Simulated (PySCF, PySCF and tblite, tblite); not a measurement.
# C₇H₈O₂: telling isomers apart by computed NMR

Aim: see whether computed shieldings tell isomers of C₇H₈O₂ apart.

Programs: PySCF 2.14.0 with density-fitted response routines of our own, and tblite 0.8.0. All values are computed, except where a source is named. Atoms count from 0 throughout.

## (1) The starting structure

17 atoms, charge 0, multiplicity 1; geometry from: MMFF94s geometry. This is the first candidate.

Bonds of the start (Å): C0–C1 1.50, C0–H10 1.10, C0–H11 1.10, C0–H9 1.09, C1–C7 1.35, C1–O2 1.41, C3–C4 1.32, C3–H12 1.08, C4–C5 1.48, C4–H13 1.09, C5–C7 1.48, C5–O6 1.23, C7–C8 1.49, C8–H14 1.09, C8–H15 1.09, C8–H16 1.10, O2–C3 1.37.

## (2) GFN2-xTB relaxation, isomer A, conformer 1

What the job is given:

```
{"job": {"xc": "GFN2-xTB", "basis": "xTB", "kind": "relax"}, "charge": 0, "multiplicity": 1}
C     -1.382300    -1.697800     0.259100
C     -0.206200    -0.790400     0.089800
O      1.000800    -1.512800     0.097700
C      2.171300    -0.824800    -0.071100
C      2.272200     0.485200    -0.210600
C      1.029000     1.279600    -0.223800
O      1.082400     2.499700    -0.371600
C     -0.246900     0.550400    -0.038700
C     -1.471200     1.407100    -0.024400
H     -1.287400    -2.576800    -0.378300
H     -2.338400    -1.222500    -0.017000
H     -1.467800    -2.040600     1.298700
H      3.011000    -1.506400    -0.035400
H      3.217000     1.005200    -0.344900
H     -2.382300     0.882300     0.276400
H     -1.655300     1.838000    -1.006200
H     -1.352600     2.236800     0.690300
```

The run is started by

```
OMP_NUM_THREADS=1 python ens_run.py task.json out
```

This one command runs the whole study; its stages follow in the order run.

Output:

```text
step      E/eV     max force
  0    -739.50971    1.727
  1    -739.57631    1.109
  2    -739.60283    0.462
  3    -739.61843    0.339
  4    -739.63979    0.351
  5    -739.64699    0.254
  6    -739.65262    0.160
  7    -739.65532    0.120
  8    -739.65646    0.063
  9    -739.65708    0.071
 10    -739.65746    0.057
 11    -739.65774    0.035
 12    -739.65774    0.035
 13    -739.65784    0.032
 14    -739.65798    0.028
 15    -739.65805    0.025
 16    -739.65824    0.049
 17    -739.65840    0.041
 18    -739.65857    0.039
 19    -739.65878    0.034
 20    -739.65903    0.043
 21    -739.65927    0.049
 22    -739.65954    0.049
 23    -739.65986    0.041
 24    -739.66022    0.042
 25    -739.66051    0.043
 26    -739.66075    0.049
 27    -739.66101    0.046
 28    -739.66139    0.051
 29    -739.66194    0.073
 30    -739.66271    0.086
 31    -739.66380    0.087
 32    -739.66544    0.108
 33    -739.66775    0.155
 34    -739.67048    0.137
 35    -739.67302    0.119
 36    -739.67295    0.205
 37    -739.67465    0.252
 38    -739.67776    0.112
 39    -739.67958    0.109
 40    -739.67339    0.540
 41    -739.68543    0.077
 42    -739.68736    0.084
 43    -739.67774    0.548
 44    -739.68972    0.102
 45    -739.69098    0.111
 46    -739.69188    0.288
 47    -739.69425    0.125
 48    -739.69548    0.119
 49    -739.70163    0.108
 50    -739.70367    0.105
 51    -739.70581    0.115
 52    -739.70788    0.108
 53    -739.70929    0.101
 54    -739.71038    0.082
 55    -739.71121    0.062
 56    -739.71228    0.069
 57    -739.71298    0.073
 58    -739.71371    0.058
 59    -739.71413    0.046
 60    -739.71444    0.045
 61    -739.71479    0.048
 62    -739.71537    0.056
 63    -739.71614    0.061
 64    -739.71690    0.066
 65    -739.71758    0.074
 66    -739.71805    0.077
 67    -739.71879    0.066
 68    -739.71943    0.050
 69    -739.72038    0.044
 70    -739.72062    0.047
 71    -739.72106    0.046
 72    -739.72134    0.041
 73    -739.72157    0.039
 74    -739.72169    0.032
 75    -739.72179    0.024
 76    -739.72189    0.024
 77    -739.72201    0.036
 78    -739.72214    0.035
 79    -739.72228    0.028
 80    -739.72240    0.024
 81    -739.72250    0.028
 82    -739.72259    0.030
 83    -739.72268    0.030
 84    -739.72281    0.032
 85    -739.72296    0.030
 86    -739.72313    0.034
 87    -739.72330    0.028
 88    -739.72343    0.020
 89    -739.72350    0.025
 90    -739.72356    0.019
 91    -739.72360    0.013
 92    -739.72363    0.009
 93    -739.72364    0.008
 94    -739.72365    0.007
 95    -739.72366    0.008
 96    -739.72368    0.010
 97    -739.72369    0.012
 98    -739.72371    0.013
 99    -739.72374    0.012
100    -739.72377    0.013
101    -739.72381    0.018
102    -739.72386    0.023
103    -739.72392    0.026
104    -739.72400    0.023
105    -739.72408    0.015
106    -739.72413    0.013
107    -739.72417    0.013
108    -739.72421    0.013
109    -739.72424    0.011
110    -739.72427    0.010
111    -739.72429    0.009
112    -739.72431    0.008
113    -739.72432    0.010
114    -739.72433    0.009
115    -739.72434    0.007
116    -739.72435    0.007
117    -739.72436    0.007
118    -739.72436    0.006
119    -739.72437    0.006
120    -739.72437    0.004
121    -739.72438    0.003
```

The energy fell by 0.215 eV, and the atoms moved 0.47 Å (root mean square).

## (3) Shieldings, isomer A, conformer 1: PBE0/pcSseg-1 in chloroform

What the job is given:

```
{"job": {"xc": "PBE0", "basis": "pcSseg-1", "solvent": "chloroform", "kind": "nmr", "pop": true}, "charge": 0, "multiplicity": 1}
C     -1.394695    -1.636917     0.107338
C     -0.171919    -0.781399     0.013461
O      0.970298    -1.505608    -0.070827
C      2.133842    -0.850647    -0.159003
C      2.243663     0.484733    -0.169020
C      1.059486     1.333626    -0.081083
O      1.101847     2.553633    -0.084397
C     -0.191681     0.569885     0.012174
C     -1.470184     1.340231     0.105478
H     -1.107519    -2.684502     0.090599
H     -2.064607    -1.434162    -0.726373
H     -1.935537    -1.426935     1.028384
H      2.972837    -1.530245    -0.220576
H      3.206928     0.961250    -0.241999
H     -1.997773     1.112321     1.030485
H     -2.130263     1.105694    -0.728391
H     -1.231722     2.401074     0.083839
```

Output:

```text
coarse grid: 14736 points
cycle   1  E = -421.2400954370  dE =  1.683e+00  |g| = 8.878e-01  |ddm| = 3.951e+00
cycle   2  E = -420.8168482848  dE =  4.232e-01  |g| = 1.671e+00  |ddm| = 3.486e+00
cycle   3  E = -421.3866357092  dE = -5.698e-01  |g| = 2.407e-01  |ddm| = 2.798e+00
cycle   4  E = -421.3977610897  dE = -1.113e-02  |g| = 8.762e-02  |ddm| = 2.875e-01
cycle   5  E = -421.3989264012  dE = -1.165e-03  |g| = 3.090e-02  |ddm| = 7.285e-02
cycle   6  E = -421.3991064354  dE = -1.800e-04  |g| = 8.910e-03  |ddm| = 2.825e-02
cycle   7  E = -421.3991227137  dE = -1.628e-05  |g| = 3.175e-03  |ddm| = 9.446e-03
cycle   8  E = -421.3991248344  dE = -2.121e-06  |g| = 8.184e-04  |ddm| = 2.846e-03
final grid: 143848 points
cycle   9  E = -421.4739147063  dE = -2.550e-05  |g| = 1.432e-02  |ddm| = 4.524e-02
cycle  10  E = -421.4738415050  dE =  7.320e-05  |g| = 2.458e-02  |ddm| = 3.557e-02
cycle  11  E = -421.4739530023  dE = -1.115e-04  |g| = 2.527e-03  |ddm| = 2.530e-02
cycle  12  E = -421.4739542200  dE = -1.218e-06  |g| = 4.300e-04  |ddm| = 2.338e-03
cycle  13  E = -421.4739542485  dE = -2.857e-08  |g| = 1.652e-04  |ddm| = 4.501e-04
cycle  14  E = -421.4739542531  dE = -4.604e-09  |g| = 6.027e-05  |ddm| = 1.926e-04
cycle  15  E = -421.4739542540  dE = -8.669e-10  |g| = 1.430e-05  |ddm| = 7.216e-05
converged SCF energy = -421.4739542540

GIAO shielding tensors (ppm)
atom      isotropic    diamagn.    paramagn.     s11        s22        s33       span
  0 C      166.009     249.160     -83.151    152.824    157.667    187.537     34.713
  1 C       17.125     257.164    -240.039    -82.883     35.510     98.748    181.631
  2 O       86.046     399.537    -313.491    -35.674    -24.647    318.458    354.132
  3 C       25.351     250.365    -225.015    -78.487     44.668    109.872    188.359
  4 C       64.354     260.871    -196.517    -27.665     72.298    148.430    176.094
  5 C        7.877     243.976    -236.099    -72.097    -24.365    120.094    192.191
  6 O     -127.771     402.391    -530.162   -554.593   -209.651    380.930    935.523
  7 C       56.248     268.713    -212.465    -24.881     44.706    148.920    173.802
  8 C      177.771     246.513     -68.743    165.695    182.637    184.981     19.285
  9 H       29.393      28.722       0.671     24.416     28.370     35.392     10.976
 10 H       29.163      29.433      -0.271     25.039     27.959     34.491      9.452
 11 H       29.165      29.444      -0.279     25.031     27.978     34.486      9.455
 12 H       23.683      28.610      -4.928     19.996     24.650     26.402      6.406
 13 H       25.180      30.405      -5.224     23.491     24.631     27.419      3.928
 14 H       30.234      29.793       0.441     25.463     28.627     36.611     11.148
 15 H       30.235      29.797       0.438     25.458     28.641     36.606     11.148
 16 H       28.595      30.582      -1.987     22.852     28.091     34.842     11.991
```

Run time: 23 s. Hardware: 1 thread of Intel Xeon Gold 6455B, shared host.

In short: HOMO -7.06 eV, LUMO -0.94 eV; dipole 5.35 D.

## (4) Couplings, isomer A, conformer 1: B3LYP/6-31G*+pcJ-1

The job, as its differences from that of step 3:

```diff
@@ -1,2 +1,2 @@
-{"job": {"xc": "PBE0", "basis": "pcSseg-1", "solvent": "chloroform", "kind": "nmr", "pop": true}, "charge": 0, "multiplicity": 1}
+{"job": {"xc": "B3LYP", "basis": {"default": "6-31G*", "H": "pcJ-1"}, "nuclei": ["H", "F", "P", "Si", "B"], "kind": "j"}, "charge": 0, "multiplicity": 1}
 C     -1.394695    -1.636917     0.107338
```

Output:

```text
coarse grid: 14736 points
cycle   1  E = -421.8633806881  dE =  1.660e+00  |g| = 9.786e-01  |ddm| = 4.036e+00
cycle   2  E = -418.7855847075  dE =  3.078e+00  |g| = 2.950e+00  |ddm| = 3.915e+00
cycle   3  E = -421.9238111457  dE = -3.138e+00  |g| = 7.513e-01  |ddm| = 3.779e+00
cycle   4  E = -422.0631835927  dE = -1.394e-01  |g| = 2.157e-01  |ddm| = 7.701e-01
cycle   5  E = -422.0623838217  dE =  7.998e-04  |g| = 2.157e-01  |ddm| = 3.507e-01
cycle   6  E = -422.0732466073  dE = -1.086e-02  |g| = 3.938e-02  |ddm| = 2.196e-01
cycle   7  E = -422.0735930736  dE = -3.465e-04  |g| = 1.340e-02  |ddm| = 4.711e-02
cycle   8  E = -422.0736342154  dE = -4.114e-05  |g| = 3.280e-03  |ddm| = 1.309e-02
cycle   9  E = -422.0736365966  dE = -2.381e-06  |g| = 1.115e-03  |ddm| = 4.415e-03
final grid: 143848 points
cycle  10  E = -421.9991478691  dE = -4.637e-05  |g| = 6.510e-03  |ddm| = 3.749e-02
cycle  11  E = -421.9991410642  dE =  6.805e-06  |g| = 8.647e-03  |ddm| = 1.389e-02
cycle  12  E = -421.9991576222  dE = -1.656e-05  |g| = 2.590e-03  |ddm| = 9.582e-03
cycle  13  E = -421.9991589228  dE = -1.301e-06  |g| = 2.829e-04  |ddm| = 2.626e-03
cycle  14  E = -421.9991589282  dE = -5.347e-09  |g| = 2.340e-04  |ddm| = 4.774e-04
cycle  15  E = -421.9991589395  dE = -1.132e-08  |g| = 6.936e-05  |ddm| = 2.681e-04
cycle  16  E = -421.9991589408  dE = -1.253e-09  |g| = 1.222e-05  |ddm| = 8.487e-05
cycle  17  E = -421.9991589408  dE = -3.138e-11  |g| = 5.114e-06  |ddm| = 1.459e-05
converged SCF energy = -421.9991589408

Indirect spin-spin couplings (Hz)
  i      j    bonds     total        FC       PSO       DSO        SD
  9 H   10 H    2    -14.695   -14.232     2.051    -2.514         -
  9 H   11 H    2    -14.680   -14.217     2.051    -2.514         -
  9 H   12 H    5     -0.178     0.045     0.529    -0.752         -
  9 H   13 H    6     -0.400     0.017     0.793    -1.209         -
  9 H   16 H    5      0.425     0.890     1.058    -1.523         -
 10 H   11 H    2    -19.435   -19.118     2.047    -2.364         -
 10 H   12 H    5     -0.334     0.081     0.881    -1.296         -
 10 H   13 H    6     -0.491    -0.083     0.775    -1.184         -
 10 H   14 H    5      3.387     3.297    -0.122     0.212         -
 10 H   15 H    5      2.223     1.621    -1.389     1.991         -
 10 H   16 H    5      0.208     0.493     0.699    -0.984         -
 11 H   12 H    5     -0.334     0.081     0.882    -1.297         -
 11 H   13 H    6     -0.490    -0.081     0.775    -1.184         -
 11 H   14 H    5      2.225     1.623    -1.390     1.993         -
 11 H   15 H    5      3.370     3.276    -0.130     0.224         -
 11 H   16 H    5      0.202     0.487     0.699    -0.985         -
 12 H   13 H    3      6.790     7.074     0.234    -0.518         -
 12 H   14 H    6     -0.685    -0.271     0.783    -1.197         -
 12 H   15 H    6     -0.683    -0.269     0.783    -1.197         -
 12 H   16 H    6     -0.444    -0.009     0.842    -1.277         -
 13 H   14 H    5     -0.317     0.097     0.836    -1.250         -
 13 H   15 H    5     -0.313     0.101     0.836    -1.250         -
 14 H   15 H    2    -17.896   -17.607     2.048    -2.337         -
 14 H   16 H    2    -14.687   -14.274     1.941    -2.354         -
 15 H   16 H    2    -14.640   -14.226     1.942    -2.356         -
```

Wall time 25 s (1 thread of Intel Xeon Gold 6455B, shared host).

In short: HOMO -6.36 eV, LUMO -0.77 eV; dipole 4.02 D.

## (5) Averages, isomer A: properties at PBE0/pcSseg-1 in chloroform

What the job is given:

```
{"job": {"study": "conf", "smiles": "Cc1occc(=O)c1C", "search": {"seed": 7171, "n_embed": 60, "ff_keep": 14, "window": 2.5, "nmax": 3, "temps": [250, 298.15, 350], "t_ref": 298.15, "order": 0.001}, "level": {"nmr": {"xc": "PBE0", "basis": "pcSseg-1", "solvent": "chloroform"}, "j": {"xc": "B3LYP", "basis": {"default": "6-31G*", "H": "pcJ-1"}, "nuclei": ["H", "F", "P", "Si", "B"]}}, "kind": "conf"}, "charge": 0, "multiplicity": 1}
C     -1.394695    -1.636917     0.107338
C     -0.171919    -0.781399     0.013461
O      0.970298    -1.505608    -0.070827
C      2.133842    -0.850647    -0.159003
C      2.243663     0.484733    -0.169020
C      1.059486     1.333626    -0.081083
O      1.101847     2.553633    -0.084397
C     -0.191681     0.569885     0.012174
C     -1.470184     1.340231     0.105478
H     -1.107519    -2.684502     0.090599
H     -2.064607    -1.434162    -0.726373
H     -1.935537    -1.426935     1.028384
H      2.972837    -1.530245    -0.220576
H      3.206928     0.961250    -0.241999
H     -1.997773     1.112321     1.030485
H     -2.130263     1.105694    -0.728391
H     -1.231722     2.401074     0.083839
```

Output:

```text
conformer  sym    E(xTB)   E(DFT)   G(298.15 K)  weight  dipole/D
    1     Cs      0.000    0.000    0.000   1.0000    5.351

mean shielding (ppm) by class
class atoms           250 K   298.15 K      350 K
  0 C  0            166.009    166.009    166.009
  1 C  1             17.125     17.125     17.125
  2 O  2             86.046     86.046     86.046
  3 C  3             25.351     25.351     25.351
  4 C  4             64.354     64.354     64.354
  5 C  5              7.877      7.877      7.877
  6 O  6           -127.771   -127.771   -127.771
  7 C  7             56.248     56.248     56.248
  8 C  8            177.771    177.771    177.771
  9 H  9,10,11        29.24      29.24      29.24
 10 H  12            23.683     23.683     23.683
 11 H  13             25.18      25.18      25.18
 12 H  14,15,16      29.688     29.688     29.688
```

The search (ETKDG and KDG, MMFF94s, GFN2-xTB) embedded 60 structures, kept 1 distinct ones after the force field and 1 after xTB; 1 was carried on (window 2.5 kcal/mol at the search's own energies). Energies: PBE0/pcSseg-1 in chloroform with D3(BJ).

The conformers at 298 K:

```csv
no.,group,mirror pair,ΔE xTB,ΔE DFT,ΔG,weight (%),μ (D),"A, B, C (GHz)"
1,Cs,no,0.00,0.00,0.00,100.0,5.35,"2.32, 1.84, 1.04"
```

Energies in kcal/mol. ΔG holds xTB vibrations and rotation, symmetry numbers and mirror pairs.

Shifts against references run at the same level (¹H TMS 31.70, ¹³C TMS 187.6, ¹⁷O H2O 342.2 ppm of shielding), by class of atoms, at 298 K:

```
        atoms                                          environment  average
           C5                                 ring carbonyl carbon    179.7
           C1  substituted aromatic carbon next to the ring oxygen    170.5
           C3                  aromatic CH next to the ring oxygen    162.2
           C7                          substituted aromatic carbon    131.3
           C4                                          aromatic CH    123.2
           C0                    methyl carbon on an aromatic ring     21.6
           C8                    methyl carbon on an aromatic ring      9.8
          H12   hydrogen on an aromatic CH next to the ring oxygen     8.02
          H13                           hydrogen on an aromatic CH     6.52
 H9, H10, H11      hydrogen on a methyl carbon on an aromatic ring     2.46
H14, H15, H16      hydrogen on a methyl carbon on an aromatic ring     2.01
           O6                                      carbonyl oxygen    470.0
           O2                                 aromatic ring oxygen    256.2
```

Couplings (Hz, B3LYP/6-31G*+pcJ-1; one pair named for each class), from conformers that hold 100 % of the weight:

| pair | bonds | average |
| --- | --- | --- |
| H9–H10 | 2 | -16.3 |
| H14–H15 | 2 | -15.7 |
| H12–H13 | 3 | 6.8 |

Effective distances for nuclear Overhauser effects, ⟨r⁻⁶⟩^(−1/6) over all pairs of two classes (Å): H12···H13 2.50; H9···H14 3.07.

## (6) GFN2-xTB relaxation, isomer B, conformer 1

What the job is given:

```
{"job": {"xc": "GFN2-xTB", "basis": "xTB", "kind": "relax"}, "charge": 0, "multiplicity": 1}
C      2.386500    -1.100800    -0.157200
C      1.183500    -0.194800    -0.052400
C      1.295000     1.131400     0.038400
C      0.054000     1.943200     0.136200
O      0.088500     3.155500     0.226000
C     -1.225200     1.198200     0.158800
C     -1.198300    -0.135400     0.073900
C     -2.431800    -0.970500     0.090700
O     -0.020300    -0.872000    -0.023700
H      2.319000    -1.683300    -1.076100
H      3.314900    -0.538400    -0.169200
H      2.406000    -1.794800     0.691600
H      2.219500     1.673300     0.032500
H     -2.122800     1.782000     0.239100
H     -2.509500    -1.550500    -0.835100
H     -3.347300    -0.365700     0.180600
H     -2.418700    -1.665400     0.936600
```

Output:

```text
step      E/eV     max force
  0    -739.63174    1.667
  1    -739.70502    0.550
  2    -739.72698    0.536
  3    -739.75158    0.417
  4    -739.76407    0.360
  5    -739.77026    0.228
  6    -739.77607    0.192
  7    -739.77905    0.147
  8    -739.78104    0.133
  9    -739.78308    0.103
 10    -739.78470    0.093
 11    -739.78544    0.063
 12    -739.78579    0.062
 13    -739.78618    0.058
 14    -739.78693    0.073
 15    -739.78783    0.072
 16    -739.78864    0.071
 17    -739.78921    0.053
 18    -739.78967    0.054
 19    -739.79018    0.052
 20    -739.79064    0.062
 21    -739.79094    0.053
 22    -739.79109    0.030
 23    -739.79109    0.030
 24    -739.79114    0.021
 25    -739.79121    0.014
 26    -739.79122    0.014
 27    -739.79123    0.009
 28    -739.79123    0.007
 29    -739.79124    0.008
 30    -739.79124    0.004
 31    -739.79124    0.003
```

Relaxing gained 0.159 eV and moved the atoms by 0.06 Å on average (rms).

## (7) Shieldings, isomer B, conformer 1: PBE0/pcSseg-1 in chloroform

What the job is given:

```
{"job": {"xc": "PBE0", "basis": "pcSseg-1", "solvent": "chloroform", "kind": "nmr", "pop": false}, "charge": 0, "multiplicity": 1}
C      2.321134    -1.115245    -0.154043
C      1.158641    -0.182799    -0.039363
C      1.246258     1.155783     0.039419
C      0.057830     1.997147     0.149029
O      0.093441     3.214013     0.222455
C     -1.177998     1.219321     0.161160
C     -1.168773    -0.121862     0.078250
C     -2.383510    -0.992753     0.084837
O     -0.025023    -0.835963    -0.021801
H      2.237566    -1.701087    -1.068017
H      3.252405    -0.559438    -0.166411
H      2.324953    -1.808499     0.685584
H      2.206984     1.643411     0.022965
H     -2.108660     1.756688     0.239651
H     -2.426461    -1.576164    -0.833524
H     -3.281178    -0.390197     0.170986
H     -2.334606    -1.690326     0.919443
```

Output:

```text
coarse grid: 14736 points
cycle   1  E = -421.2389532691  dE =  1.674e+00  |g| = 9.100e-01  |ddm| = 3.901e+00
cycle   2  E = -420.8247257788  dE =  4.142e-01  |g| = 1.675e+00  |ddm| = 3.347e+00
cycle   3  E = -421.3924901367  dE = -5.678e-01  |g| = 2.467e-01  |ddm| = 2.670e+00
cycle   4  E = -421.4045115177  dE = -1.202e-02  |g| = 8.230e-02  |ddm| = 2.775e-01
cycle   5  E = -421.4054922766  dE = -9.808e-04  |g| = 3.186e-02  |ddm| = 6.681e-02
cycle   6  E = -421.4056841073  dE = -1.918e-04  |g| = 7.634e-03  |ddm| = 2.603e-02
cycle   7  E = -421.4056951123  dE = -1.101e-05  |g| = 3.120e-03  |ddm| = 7.955e-03
cycle   8  E = -421.4056971544  dE = -2.042e-06  |g| = 8.049e-04  |ddm| = 2.776e-03
final grid: 143848 points
cycle   9  E = -421.4807038050  dE = -2.120e-05  |g| = 1.461e-02  |ddm| = 3.334e-02
cycle  10  E = -421.4806284699  dE =  7.534e-05  |g| = 2.502e-02  |ddm| = 3.405e-02
cycle  11  E = -421.4807436866  dE = -1.152e-04  |g| = 2.525e-03  |ddm| = 2.431e-02
cycle  12  E = -421.4807449031  dE = -1.217e-06  |g| = 4.350e-04  |ddm| = 2.243e-03
cycle  13  E = -421.4807449336  dE = -3.042e-08  |g| = 1.443e-04  |ddm| = 4.032e-04
cycle  14  E = -421.4807449371  dE = -3.530e-09  |g| = 5.534e-05  |ddm| = 1.630e-04
cycle  15  E = -421.4807449378  dE = -7.429e-10  |g| = 1.277e-05  |ddm| = 6.240e-05
converged SCF energy = -421.4807449378

GIAO shielding tensors (ppm)
atom      isotropic    diamagn.    paramagn.     s11        s22        s33       span
  0 C      163.944     246.742     -82.798    146.248    156.282    189.302     43.053
  1 C       13.599     255.446    -241.848    -91.579     29.986    102.388    193.967
  2 C       65.937     258.797    -192.860    -19.546     79.041    138.317    157.863
  3 C        5.222     246.023    -240.801    -73.761    -27.316    116.743    190.504
  4 O     -145.713     401.103    -546.816   -573.799   -218.869    355.530    929.329
  5 C       65.942     258.771    -192.829    -19.528     78.995    138.359    157.888
  6 C       13.593     255.446    -241.853    -91.574     29.982    102.369    193.943
  7 C      163.949     246.734     -82.785    146.269    156.278    189.300     43.031
  8 O       82.126     404.927    -322.801    -39.333    -26.127    311.838    351.171
  9 H       29.184      28.292       0.892     25.220     27.484     34.848      9.628
 10 H       29.524      28.316       1.208     25.026     28.503     35.042     10.017
 11 H       29.181      28.216       0.965     25.220     27.476     34.846      9.627
 12 H       25.454      33.105      -7.652     23.291     24.054     29.016      5.725
 13 H       25.451      33.099      -7.647     23.288     24.055     29.011      5.722
 14 H       29.179      28.278       0.901     25.224     27.468     34.846      9.622
 15 H       29.524      28.308       1.216     25.027     28.499     35.045     10.018
 16 H       29.185      28.223       0.962     25.214     27.496     34.846      9.632
```

Run time: 21 s. Hardware: 1 thread of Intel Xeon Gold 6455B, shared host.

Key values: HOMO -7.14 eV, LUMO -0.94 eV; dipole 6.24 D.

[end of part 1 of 4]
